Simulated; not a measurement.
**HfTiB4: a trial structure relaxed**

Aim: relax a trial structure of HfTiB4 and see where it ends.

Program: an electronic-structure code. Level of theory: DFT PBE, scalar-relativistic, plane waves, PAW. These are calculated values, not measurements.

### 1 The starting structure

It takes space group P-43m (No. 215, cubic). The conventional cell has a = 4.084 Å, b = 4.084 Å, c = 4.084 Å, α = 90.00°, β = 90.00°, γ = 90.00°. Hf (site symmetry -43m) is surrounded by 4 B at 1.70 Å. Around Ti (site symmetry -43m) lie 4 B at 1.84 Å. Around B (site symmetry 3m) lie 1 Hf at 1.70 Å and 1 Ti at 1.84 Å.

Coordinates:

```cif
data_structure
_symmetry_space_group_name_H-M 'P 1'
_symmetry_Int_Tables_number 1
_cell_length_a 4.0838
_cell_length_b 4.0838
_cell_length_c 4.0838
_cell_angle_alpha 90.000
_cell_angle_beta 90.000
_cell_angle_gamma 90.000
_cell_volume 68.11
loop_
_atom_site_label
_atom_site_type_symbol
_atom_site_fract_x
_atom_site_fract_y
_atom_site_fract_z
_atom_site_occupancy
Hf1 Hf 0.50000 0.50000 0.50000 1
Ti1 Ti 0.00000 0.00000 0.00000 1
B1 B 0.26021 0.26021 0.26021 1
B2 B 0.73979 0.73979 0.26021 1
B3 B 0.73979 0.26021 0.73979 1
B4 B 0.26021 0.73979 0.73979 1
```

Recipe of the guess: random cell by space group and Wyckoff sites (P-43m, No. 215). The dimensions are guesses.

### 2 A first look at the guess

input.yaml reads:

```yaml
crystal:
  lattice:
    - [4.08376047, 0.0, 0.0]
    - [0.0, 4.08376047, 0.0]
    - [0.0, 0.0, 4.08376047]
  atoms:
    - { symbol: Hf, position: [0.5, 0.5, 0.5] }
    - { symbol: Ti, position: [0.0, 0.0, 0.0] }
    - { symbol: B, position: [0.26021042, 0.26021042, 0.26021042] }
    - { symbol: B, position: [0.73978958, 0.73978958, 0.26021042] }
    - { symbol: B, position: [0.73978958, 0.26021042, 0.73978958] }
    - { symbol: B, position: [0.26021042, 0.73978958, 0.73978958] }
basis:
  ecutwfc: 420
kpoints:
  mp_grid: { grid: [4, 4, 4] }
hamiltonian:
  xc: pbe
scf:
  occupations: { method: gaussian, width: 0.1 }
  lower_state_search: "off"
output:
  forces: true
  stress: true
  eigenvalues: true
```

On the command line:

```bash
$ dft run input.yaml --threads 1 --pin off --max-ram 2560MiB --backend cpu --events-out ev --progress --plain --runs-dir out
```

The log of the run (excerpt; [...] marks lines left out):

```text
[...]
SCF converged after 8 iterations
Free energy (F): -18816.856872 eV
[...]
E sigma→0 (E₀):  -18816.842080 eV
Entropy (-TS):   -0.029582 eV (-4.930 meV/atom)
Fermi energy:    12.524081 eV
[...]
--- Forces (eV/Å), atoms counted from 1 ---
  atom   1  Hf    -0.00000000     0.00000000    -0.00000000
  atom   2  Ti     0.00000000    -0.00000000     0.00000000
  atom   3  B     -3.30278247    -3.30278247    -3.30278247
  atom   4  B      3.30278247     3.30278247    -3.30278247
  atom   5  B      3.30278247    -3.30278247     3.30278247
  atom   6  B     -3.30278247     3.30278247     3.30278247
[...]
--- Stress (GPa, compression-positive) ---
       94.430826       0.000000       0.000000
        0.000000      94.430826       0.000000
       -0.000000       0.000000      94.430826
  P = ⅓ Tr σ = 94.4308 GPa (944.308 kbar)
--- Band table (eV; the first three rows and the last of 10) ---
[...]
```

Wall time 1.5 s (1 thread of Intel Xeon 6975P-C (Granite Rapids), shared host); peak memory 0.37 GiB.

Read-out: pressure 94.4 GPa, largest force 5.72 eV/Å, gap on this mesh none (metal). A cheap, loose relaxation comes first.

### 3 Coarse relaxation

input.yaml, as its differences from that of step 2:

```diff
@@ -25 +25,6 @@
   eigenvalues: true
+relax:
+  adjacent_minimum: "off"
+  f_tol: 0.04
+  max_steps: 70
+  cell: { stress_tol: 0.4 }
```

On the command line:

```bash
$ dft run input.yaml --threads 1 --pin off --max-ram 2560MiB --backend cpu --events-out ev --progress --plain --runs-dir out
```

The log of the run:

```text
Warning: RAYON_NUM_THREADS=1 ignored (pool sized by the plan → 1); use --threads N
Engine: dft, x86_64-unknown-linux-gnu
Pseudopotentials: kind: paw
Pseudopotential: Hf, paw, valence charge 26, recommended cutoff 420 eV (normal), Hf.paw
Pseudopotential: Ti, paw, valence charge 12, recommended cutoff 420 eV (normal), Ti.paw
Pseudopotential: B, paw, valence charge 3, recommended cutoff 420 eV (normal), B.paw
Functional definition: PBE
  parameter kappa = 0.804
  parameter beta = 0.06672455060314922
  exchange = pbe_x(kappa = kappa, mu = beta*pi^2/3)
  correlation = pbe_c(beta = beta)
Crystal: 6 atoms, lattice volume = 68.105 Å³
Basis set: ecut = 420 eV, 1357 PW (Γ), exchange–correlation on 60×60×60 points (8 copies of the dense FFT grid, shifted against one another)
Bands: 31, of which v1, the nominal top of the filled ones, is band 25 counted from 1 (24 counted from 0)
Symmetry: 24 space group operations
Space group: P-43m (ITA 215), of the structure as read, at distance tolerance 4.1e-5 Å
k-points: 10 of 64 (time reversal used)
Non-local potential: Hf, projectors of the file, l = 0: 3, l = 1: 2, l = 2: 2, l = 3: 3
Non-local potential: Ti, projectors of the file, l = 0: 3, l = 1: 2, l = 2: 3, l = 3: 1
Non-local potential: B, projectors of the file, l = 0: 2, l = 1: 2, l = 2: 1
PAW form: soft (Blöchl's): semilocal exchange-correlation on the pseudo side does not see the compensation charge
PAW one-centre angular grid: Hf, 590 points (default); XC on 64 Gauss nodes
PAW one-centre angular grid: Ti, 590 points (default); XC on 64 Gauss nodes
PAW one-centre angular grid: B, 110 points (default); XC on 64 Gauss nodes
Initial density: superposition of atomic densities (neutral atoms: chi_scale 0, normalization atom), corrected by the library's trained network
Initial wavefunctions: pseudopotential atomic-orbital guess
Functional: x = pbe(κ = 0.804, μ = 0.2195149727645171), c = pbe(β = 0.06672455060314922)
SCF iter   1: F=—  HF=-18816.907443 eV  |F-HF|=—  |Δ(HF+E_count)|=         —  Δρ=2.87e-2  dr2=6.20e-1  ethr=1.77e-3  ⟨swp⟩=5.5  Hψ=1156  notcnv=0
preconditioner: auto → Kerker (q_TF=auto, 2.591 Å⁻¹)  [metal: Δε(μ)=0.030 eV  Ē_g=7.520 eV  σ=0.100 eV  W_gap=0.17  n_scr=18 (ndim 8)  ℏωp=26.2 eV  f_vac=0.000  D(μ)=4.47/eV (n_scr^D=56)]
SCF iter   2: F=—  HF=-18816.868425 eV  |F-HF|=—  |Δ(HF+E_count)|=   3.90e-2  Δρ=1.41e-2  dr2=1.25e-1  ethr=1.24e-3  ⟨swp⟩=2.0  Hψ=610  notcnv=0  defer=6
SCF iter   3: F=—  HF=-18816.871386 eV  |F-HF|=—  |Δ(HF+E_count)|=   2.96e-3  Δρ=6.40e-3  dr2=2.92e-2  ethr=2.50e-4  ⟨swp⟩=2.0  Hψ=496  notcnv=0  defer=7
SCF iter   4: F=—  HF=-18816.855906 eV  |F-HF|=—  |Δ(HF+E_count)|=   1.55e-2  Δρ=1.61e-3  dr2=1.43e-3  ethr=5.83e-5  ⟨swp⟩=2.0  Hψ=570  notcnv=0  defer=7
SCF iter   5: F=—  HF=-18816.856923 eV  |F-HF|=—  |Δ(HF+E_count)|=   1.02e-3  Δρ=4.99e-4  dr2=2.17e-4  ethr=2.87e-6  ⟨swp⟩=2.0  Hψ=550  notcnv=0  defer=7
SCF iter   6: F=—  HF=-18816.856920 eV  |F-HF|=—  |Δ(HF+E_count)|=   2.67e-6  Δρ=1.16e-4  dr2=9.48e-6  ethr=4.35e-7  ⟨swp⟩=2.0  Hψ=522  notcnv=0  defer=7
SCF iter   7: F=—  HF=-18816.856872 eV  |F-HF|=—  |Δ(HF+E_count)|=   4.82e-5  Δρ=3.77e-5  dr2=9.54e-7  ethr=1.90e-8  ⟨swp⟩=2.0  Hψ=525  notcnv=0  defer=7
SCF iter   8: F=-18816.856872 eV  HF=-18816.856872 eV  |F-HF|=7.37e-8  |Δ(HF+E_count)|=   3.55e-7  Δρ=9.54e-6  dr2=7.51e-8  ethr=2.00e-10  ⟨swp⟩=6.6  Hψ=1506  notcnv=0
SCF 1 converged in 8 iterations: F = -18816.856872 eV  dr2 = 7.51e-8
relax step   1: F+E_penalty+E_count = -18816.85687159 eV  Δ(F+E_penalty+E_count) = +0.000e0 eV  max|allowed force component| = 3.303e0 eV/Å  Δτ_max = 0.0000 Å  P = +94.431 GPa  Ω = 68.105 Å³  (8 SCF iters, dr2 threshold 1.00e-7 eV, accepted)
Crystal: 6 atoms, lattice volume = 78.604 Å³
Basis set: ecut = 420 eV, 1551 PW (Γ), exchange–correlation on 60×60×60 points (8 copies of the dense FFT grid, shifted against one another)
Initial density: handed on by an earlier stage of this run
Initial wavefunctions: those handed on with the density
iter 1 solved again at ethr=2.85e-3 eV; its pass at ethr=3.10e-3 eV (dr2=1.42e0 eV) is discarded
SCF iter   1: F=—  HF=-18822.706283 eV  |F-HF|=—  |Δ(HF+E_count)|=         —  Δρ=2.83e-2  dr2=1.42e0  ethr=2.85e-3  ⟨swp⟩=1.0  Hψ=1874  notcnv=0
preconditioner: auto → Kerker (q_TF=auto, 2.530 Å⁻¹)  [metal: Δε(μ)=0.129 eV  Ē_g=7.354 eV  σ=0.100 eV  W_gap=0.50  n_scr=18 (ndim 8)  ℏωp=24.4 eV  f_vac=0.000  D(μ)=4.70/eV (n_scr^D=56)]
SCF iter   2: F=—  HF=-18822.551527 eV  |F-HF|=—  |Δ(HF+E_count)|=   1.55e-1  Δρ=1.61e-2  dr2=4.91e-1  ethr=2.84e-3  ⟨swp⟩=1.5  Hψ=324  notcnv=0
SCF iter   3: F=—  HF=-18822.493060 eV  |F-HF|=—  |Δ(HF+E_count)|=   5.85e-2  Δρ=4.42e-3  dr2=9.96e-3  ethr=9.81e-4  ⟨swp⟩=2.0  Hψ=540  notcnv=0
SCF iter   4: F=—  HF=-18822.479781 eV  |F-HF|=—  |Δ(HF+E_count)|=   1.33e-2  Δρ=2.70e-3  dr2=5.06e-3  ethr=1.99e-5  ⟨swp⟩=3.0  Hψ=655  notcnv=0
SCF iter   5: F=—  HF=-18822.479714 eV  |F-HF|=—  |Δ(HF+E_count)|=   6.69e-5  Δρ=7.27e-4  dr2=3.59e-4  ethr=1.01e-5  ⟨swp⟩=2.1  Hψ=535  notcnv=0  defer=1
SCF iter   6: F=—  HF=-18822.479860 eV  |F-HF|=—  |Δ(HF+E_count)|=   1.45e-4  Δρ=2.28e-4  dr2=3.05e-5  ethr=7.19e-7  ⟨swp⟩=2.0  Hψ=555  notcnv=0  defer=1
SCF iter   7: F=—  HF=-18822.479868 eV  |F-HF|=—  |Δ(HF+E_count)|=   8.19e-6  Δρ=3.55e-5  dr2=9.43e-7  ethr=6.09e-8  ⟨swp⟩=2.0  Hψ=478  notcnv=0  defer=1
SCF iter   8: F=-18822.479868 eV  HF=-18822.479869 eV  |F-HF|=1.39e-7  |Δ(HF+E_count)|=   6.45e-7  Δρ=1.59e-5  dr2=2.13e-7  ethr=1.20e-9  ⟨swp⟩=7.2  Hψ=1640  notcnv=0
SCF 2 converged in 8 iterations: F = -18822.479868 eV  dr2 = 2.13e-7
relax step   2: F+E_penalty+E_count = -18822.47986846 eV  Δ(F+E_penalty+E_count) = -5.623e0 eV  max|allowed force component| = 2.318e0 eV/Å  Δτ_max = 0.0315 Å  P = +60.955 GPa  Ω = 78.604 Å³  energy of the carried Pulay correction = -2.219e-2 eV  (8 SCF iters, dr2 threshold 6.00e-7 eV, accepted)
Crystal: 6 atoms, lattice volume = 90.058 Å³
Basis set: ecut = 420 eV, 1791 PW (Γ), exchange–correlation on 60×60×60 points (8 copies of the dense FFT grid, shifted against one another)
SCF iter   1: F=—  HF=-18826.878864 eV  |F-HF|=—  |Δ(HF+E_count)|=         —  Δρ=3.36e-2  dr2=2.79e0  ethr=3.10e-3  ⟨swp⟩=8.1  Hψ=1478  notcnv=0
preconditioner: auto → Kerker (q_TF=auto, 2.473 Å⁻¹)  [metal: Δε(μ)=0.006 eV  Ē_g=7.014 eV  σ=0.100 eV  W_gap=0.04  n_scr=26 (ndim 8)  ℏωp=22.8 eV  f_vac=0.000  D(μ)=8.56/eV (n_scr^D=92)]
SCF iter   2: F=—  HF=-18826.619818 eV  |F-HF|=—  |Δ(HF+E_count)|=   2.59e-1  Δρ=1.71e-2  dr2=7.53e-1  ethr=3.10e-3  ⟨swp⟩=1.5  Hψ=399  notcnv=0  defer=2
SCF iter   3: F=—  HF=-18826.517989 eV  |F-HF|=—  |Δ(HF+E_count)|=   1.02e-1  Δρ=3.40e-3  dr2=1.35e-2  ethr=1.51e-3  ⟨swp⟩=2.0  Hψ=412  notcnv=0  defer=2
SCF iter   4: F=—  HF=-18826.518978 eV  |F-HF|=—  |Δ(HF+E_count)|=   9.89e-4  Δρ=1.06e-3  dr2=8.55e-4  ethr=2.69e-5  ⟨swp⟩=2.0  Hψ=416  notcnv=0  defer=2
SCF iter   5: F=—  HF=-18826.519157 eV  |F-HF|=—  |Δ(HF+E_count)|=   1.78e-4  Δρ=1.84e-4  dr2=3.39e-5  ethr=1.71e-6  ⟨swp⟩=2.0  Hψ=555  notcnv=0  defer=2
SCF iter   6: F=—  HF=-18826.519336 eV  |F-HF|=—  |Δ(HF+E_count)|=   1.79e-4  Δρ=5.49e-5  dr2=2.88e-6  ethr=6.77e-8  ⟨swp⟩=2.0  Hψ=559  notcnv=0  defer=2
SCF iter   7: F=—  HF=-18826.519335 eV  |F-HF|=—  |Δ(HF+E_count)|=   5.42e-7  Δρ=6.84e-5  dr2=3.74e-6  ethr=1.20e-9  ⟨swp⟩=9.3  Hψ=1792  notcnv=0
SCF iter   8: F=-18826.519333 eV  HF=-18826.519333 eV  |F-HF|=4.53e-7  |Δ(HF+E_count)|=   2.29e-6  Δρ=1.71e-5  dr2=2.73e-7  ethr=1.20e-9  ⟨swp⟩=3.2  Hψ=1428  notcnv=0
SCF 3 converged in 8 iterations: F = -18826.519333 eV  dr2 = 2.73e-7
relax step   3: F+E_penalty+E_count = -18826.51933265 eV  Δ(F+E_penalty+E_count) = -4.039e0 eV  max|allowed force component| = 7.180e-1 eV/Å  Δτ_max = 0.0567 Å  P = +36.674 GPa  Ω = 90.058 Å³  energy of the carried Pulay correction = -4.306e-2 eV  (8 SCF iters, dr2 threshold 6.00e-7 eV, accepted)
[... from here on, the SCF cycles and remarks between the steps are left out ...]
relax step   4: F+E_penalty+E_count = -18828.73042263 eV  Δ(F+E_penalty+E_count) = -2.211e0 eV  max|allowed force component| = 3.856e-2 eV/Å  Δτ_max = 0.0283 Å  P = +19.192 GPa  Ω = 102.588 Å³  energy of the carried Pulay correction = -6.276e-2 eV  (7 SCF iters, dr2 threshold 6.00e-7 eV, accepted)
relax step   5: F+E_penalty+E_count = -18829.69217704 eV  Δ(F+E_penalty+E_count) = -9.618e-1 eV  max|allowed force component| = 1.321e-1 eV/Å  Δτ_max = 0.0080 Å  P = +4.541 GPa  Ω = 116.240 Å³  energy of the carried Pulay correction = -8.127e-2 eV  (7 SCF iters, dr2 threshold 6.00e-7 eV, accepted)
relax step   6: F+E_penalty+E_count = -18829.75963589 eV  Δ(F+E_penalty+E_count) = -6.746e-2 eV  max|allowed force component| = 6.405e-2 eV/Å  Δτ_max = 0.0038 Å  P = +0.081 GPa  Ω = 121.190 Å³  energy of the carried Pulay correction = -8.735e-2 eV  (6 SCF iters, dr2 threshold 6.00e-7 eV, accepted)
relax step   7: F+E_penalty+E_count = -18829.76039308 eV  Δ(F+E_penalty+E_count) = -7.572e-4 eV  max|allowed force component| = 2.102e-2 eV/Å  Δτ_max = 0.0025 Å  P = -0.018 GPa  Ω = 121.310 Å³  energy of the carried Pulay correction = -8.750e-2 eV  (6 SCF iters, dr2 threshold 2.56e-7 eV, accepted)
relax step   8: F+E_penalty+E_count = -18830.42074023 eV  Δ(F+E_penalty+E_count) = -6.603e-1 eV  max|allowed force component| = 2.930e-2 eV/Å  Δτ_max = 0.0000 Å  P = +6.280 GPa  Ω = 121.310 Å³  stress off target by 6.28e0 GPa  SCF on the basis re-selected at this cell (its energy is not comparable with the rows above)  (9 SCF iters)
relax step   9: F+E_penalty+E_count = -18830.62141434 eV  Δ(F+E_penalty+E_count) = -2.007e-1 eV  max|allowed force component| = 9.212e-4 eV/Å  Δτ_max = 0.0021 Å  P = +2.457 GPa  Ω = 128.971 Å³  energy of the carried Pulay correction = -4.490e-3 eV  (7 SCF iters, dr2 threshold 6.00e-7 eV, accepted)
relax step  10: F+E_penalty+E_count = -18830.65362023 eV  Δ(F+E_penalty+E_count) = -3.221e-2 eV  max|allowed force component| = 1.182e-2 eV/Å  Δτ_max = 0.0004 Å  P = -0.840 GPa  Ω = 137.604 Å³  energy of the carried Pulay correction = -1.184e-2 eV  (7 SCF iters, dr2 threshold 6.00e-7 eV, accepted)
relax step  11: F+E_penalty+E_count = -18830.66231707 eV  Δ(F+E_penalty+E_count) = -8.697e-3 eV  max|allowed force component| = 1.526e-3 eV/Å  Δτ_max = 0.0006 Å  P = -0.043 GPa  Ω = 135.298 Å³  energy of the carried Pulay correction = -9.606e-3 eV  (6 SCF iters, dr2 threshold 6.00e-7 eV, accepted)
iter 1 solved again at ethr=3.55e-7 eV; its pass at ethr=3.10e-3 eV (dr2=1.78e-4 eV) is discarded
SCF iter   1: F=—  HF=-18830.670386 eV  |F-HF|=—  |Δ(HF+E_count)|=         —  Δρ=2.40e-4  dr2=7.16e-6  ethr=3.55e-7  ⟨swp⟩=3.7  Hψ=1883  notcnv=0
preconditioner: auto → Kerker (q_TF=auto, 2.311 Å⁻¹)  [metal: Δε(μ)=0.030 eV  Ē_g=7.165 eV  σ=0.100 eV  W_gap=0.17  n_scr=26 (ndim 8)  ℏωp=18.6 eV  f_vac=0.000  D(μ)=17.59/eV (n_scr^D=250)]
SCF iter   2: F=—  HF=-18830.670810 eV  |F-HF|=—  |Δ(HF+E_count)|=   4.23e-4  Δρ=1.25e-4  dr2=2.01e-6  ethr=1.43e-8  ⟨swp⟩=2.0  Hψ=566  notcnv=0
SCF iter   3: F=—  HF=-18830.670933 eV  |F-HF|=—  |Δ(HF+E_count)|=   1.23e-4  Δρ=5.75e-5  dr2=3.86e-7  ethr=4.02e-9  ⟨swp⟩=2.0  Hψ=482  notcnv=0
SCF iter   4: F=—  HF=-18830.670963 eV  |F-HF|=—  |Δ(HF+E_count)|=   3.03e-5  Δρ=4.54e-6  dr2=1.64e-8  ethr=7.72e-10  ⟨swp⟩=2.0  Hψ=567  notcnv=0
iter 5 did not close the SCF: its close was put off for the readings that it lacked (scf_convergence_deferred on its scf_iter line)
SCF iter   5: F=-18830.670963 eV  HF=-18830.670963 eV  |F-HF|=3.13e-9  |Δ(HF+E_count)|=   2.38e-8  Δρ=1.31e-6  dr2=3.11e-9  ethr=3.28e-11  ⟨swp⟩=2.0  Hψ=564  notcnv=0
SCF iter   6: F=-18830.670963 eV  HF=-18830.670963 eV  |F-HF|=1.13e-10  |Δ(HF+E_count)|=   4.08e-9  Δρ=3.90e-7  dr2=2.79e-10  ethr=6.22e-12  ⟨swp⟩=2.4  Hψ=1031  notcnv=0
SCF 12 converged in 6 iterations: F = -18830.670963 eV  dr2 = 2.79e-10
relax step  12: F+E_penalty+E_count = -18830.67096335 eV  Δ(F+E_penalty+E_count) = -8.646e-3 eV  max|allowed force component| = 2.393e-3 eV/Å  Δτ_max = 0.0000 Å  P = -0.065 GPa  Ω = 135.298 Å³  stress off target by 6.53e-2 GPa  SCF on the basis re-selected at this cell (its energy is not comparable with the rows above)  (6 SCF iters)
basis re-selected at this cell: Δ(F+E_penalty+E_count) = -8.646e-3 eV, ΔP = -0.022 GPa vs the last step (what re-selecting the basis moved, of the pressure what is left beyond the Pulay correction that the steps carried, after the strain that the cell walked since its last selection, with what the two solves' SCF thresholds leave and, on support functions, any second-order correction that the steps lacked; it is no measure of the basis error at this ecutwfc). This SCF's stress stands 6.53e-2 GPa from its target on what of the cell is left free (relax.cell.stress_tol is 4.00e-1 GPa) and its largest allowed force component is 2.39e-3 eV/Å (relax.f_tol is 4.00e-2 eV/Å): within both
SCF converged after 6 iterations
Free energy (F): -18830.670963 eV
Harris-Foulkes:  -18830.670963 eV  (|F-HF|=1.13e-10)
Internal energy: -18830.583015 eV  (E = F + TS)
E sigma→0 (E₀):  -18830.626989 eV
Entropy (-TS):   -0.087949 eV (-14.658 meV/atom)
Fermi energy:    4.362953 eV
--- Per-component energies (eV) ---
  E_band       = -581.164707
  E_kinetic    = 852.063407
  E_local      = -9493.932433  (includes V_loc(G=0)·N_el)
  E_nonlocal   = -1175.498669
  E_hartree    = 4258.131016
  E_xc         = -509.670017
  E_vxc        = -518.372758  (∫ρ·V_xc dr)
  E_paw        = -8290.459021  (= ΣΔE_a)
  E_vpaw       = 1238.313471  (= ΣTr[D̂ρ^β])
  E_aug_tail   = 0.000099  (compensation charges beyond the density's cutoff)
  E_ewald      = -4471.217397
  E_smearing   = -0.087949  (= −TS)
  E_closure    = 0.000000  (closes the sum)
  Σ components = -18830.670963   (vs F -18830.670963, Δ=0.00e0)
--- Forces (eV/Å), atoms counted from 1 ---
  atom   1  Hf    -0.00000000     0.00000000     0.00000000
  atom   2  Ti     0.00000000    -0.00000000     0.00000000
  atom   3  B      0.00239315     0.00239315     0.00239315
  atom   4  B     -0.00239315    -0.00239315     0.00239315
  atom   5  B     -0.00239315     0.00239315    -0.00239315
  atom   6  B      0.00239315    -0.00239315    -0.00239315
  max |Σ_I F_I| component: 4.64e-17 eV/Å
--- Stress (GPa, compression-positive) ---
       -0.065281      -0.000000       0.000000
       -0.000000      -0.065281      -0.000000
        0.000000      -0.000000      -0.065281
  P = ⅓ Tr σ = -0.0653 GPa (-0.653 kbar)
--- Band table (eV; the first three rows and the last of 10) ---
  k-point 0: bands = ["-56.4292", "-51.4651", "-27.7650", "-27.7650", "-27.7650", "-25.1549", "-25.1549", "-25.1549", "-6.4240", "-6.4240", "-6.4240", "-6.4021", "-6.4021", "-6.4021", "-6.3982", "-2.4241", "0.4100", "0.4100", "0.4100", "2.8553", "2.8553", "3.0677", "4.1917", "4.1917", "4.1917", "6.5482", "6.5482", "6.5482", "6.6390", "6.6390", "6.7776"]
  k-point 1: bands = ["-56.4292", "-51.4651", "-27.7652", "-27.7650", "-27.7650", "-25.1556", "-25.1549", "-25.1549", "-6.4241", "-6.4239", "-6.4239", "-6.4022", "-6.4020", "-6.4020", "-6.3980", "-2.1285", "-0.2128", "0.3884", "0.3884", "3.1369", "3.2247", "3.3319", "4.0226", "4.1900", "4.1900", "5.2221", "5.9010", "5.9846", "5.9846", "6.8836", "6.8836"]
  k-point 2: bands = ["-56.4292", "-51.4651", "-27.7654", "-27.7649", "-27.7649", "-25.1563", "-25.1548", "-25.1548", "-6.4243", "-6.4238", "-6.4238", "-6.4023", "-6.4019", "-6.4019", "-6.3978", "-1.3883", "-1.2167", "0.3673", "0.3673", "3.5377", "3.6906", "3.9447", "3.9691", "4.1660", "4.1660", "4.4639", "4.5168", "5.8969", "5.8969", "6.6732", "6.6732"]
  k-point 9: bands = ["-56.4292", "-51.4651", "-27.7653", "-27.7653", "-27.7653", "-25.1561", "-25.1561", "-25.1561", "-6.4239", "-6.4239", "-6.4239", "-6.4017", "-6.4017", "-6.4017", "-6.3974", "-0.3711", "-0.3078", "-0.3078", "-0.3078", "2.3798", "3.1207", "3.1207", "3.1207", "4.4324", "4.4324", "4.4324", "5.2447", "5.2447", "6.9121", "6.9121", "7.8935"]
--- Relaxed structure (10 steps of the walk, 10 accepted, 2 SCFs on fresh bases) ---
  F+E_penalty+E_count = -18830.67096335 eV   max|allowed force component| = 2.393e-3 eV/Å   (the final SCF, on the basis selected at the relaxed cell)
  cell:  # Å, volume = 135.2976 Å³
    - [5.133695131382308, -7.896312771987667e-33, -1.3441401843920395e-33]
    - [4.49383653690355e-34, 5.133695131382308, -1.2197572088170304e-33]
    - [-2.884884139901827e-33, -2.2469198458235556e-33, 5.133695131382308]
  atoms:
    - { symbol: Hf, position: [0.49999999999999994, 0.49999999999999994, 0.49999999999999994] }
    - { symbol: Ti, position: [-3.208017793185233e-19, -5.774432027733426e-19, -1.13718699703256e-18] }
    - { symbol: B, position: [0.2438242268029444, 0.2438242268029444, 0.2438242268029444] }
    - { symbol: B, position: [0.7561757731970554, 0.7561757731970554, 0.2438242268029444] }
    - { symbol: B, position: [0.7561757731970554, 0.2438242268029444, 0.7561757731970554] }
    - { symbol: B, position: [0.2438242268029444, 0.7561757731970554, 0.7561757731970554] }
```

Run time: 24 s. Hardware: 1 thread of Intel Xeon 6975P-C (Granite Rapids), shared host; peak memory 0.44 GiB.

Step by step:

```csv
step,E - E(step 1) (eV/cell),largest force component (eV/Å),pressure (GPa),volume (Å³)
1,0.0000,3.3028,94.43,68.11
2,-5.6230,2.3178,60.96,78.60
3,-9.6625,0.7180,36.67,90.06
4,-11.8736,0.0386,19.19,102.59
5,-12.8353,0.1321,4.54,116.24
6,-12.9028,0.0640,0.08,121.19
7,-12.9035,0.0210,-0.02,121.31
8,-13.5639,0.0293,6.28,121.31
9,-13.7645,0.0009,2.46,128.97
10,-13.7967,0.0118,-0.84,137.60
11,-13.8054,0.0015,-0.04,135.30
12,-13.8141,0.0024,-0.07,135.30
```

Step 1 is the start. Steps 8, 12 each repeat the geometry before them on a plane-wave basis chosen anew, so the energy can jump there without any move.

|  | before | after | change |
| --- | --- | --- | --- |
| a (Å) | 4.084 | 5.134 | +25.7 % |
| b (Å) | 4.084 | 5.134 | +25.7 % |
| c (Å) | 4.084 | 5.134 | +25.7 % |
| volume (Å³/atom) | 11.35 | 22.55 | +98.7 % |
| shortest distance (Å) | 1.696 | 2.168 | +27.8 % |
| space group (0.01 Å) | P-43m | P-43m | same |

The run keeps the 24 symmetry operations of the start, so it could not have lowered the symmetry.

(Part 1 of 3 ends here.)
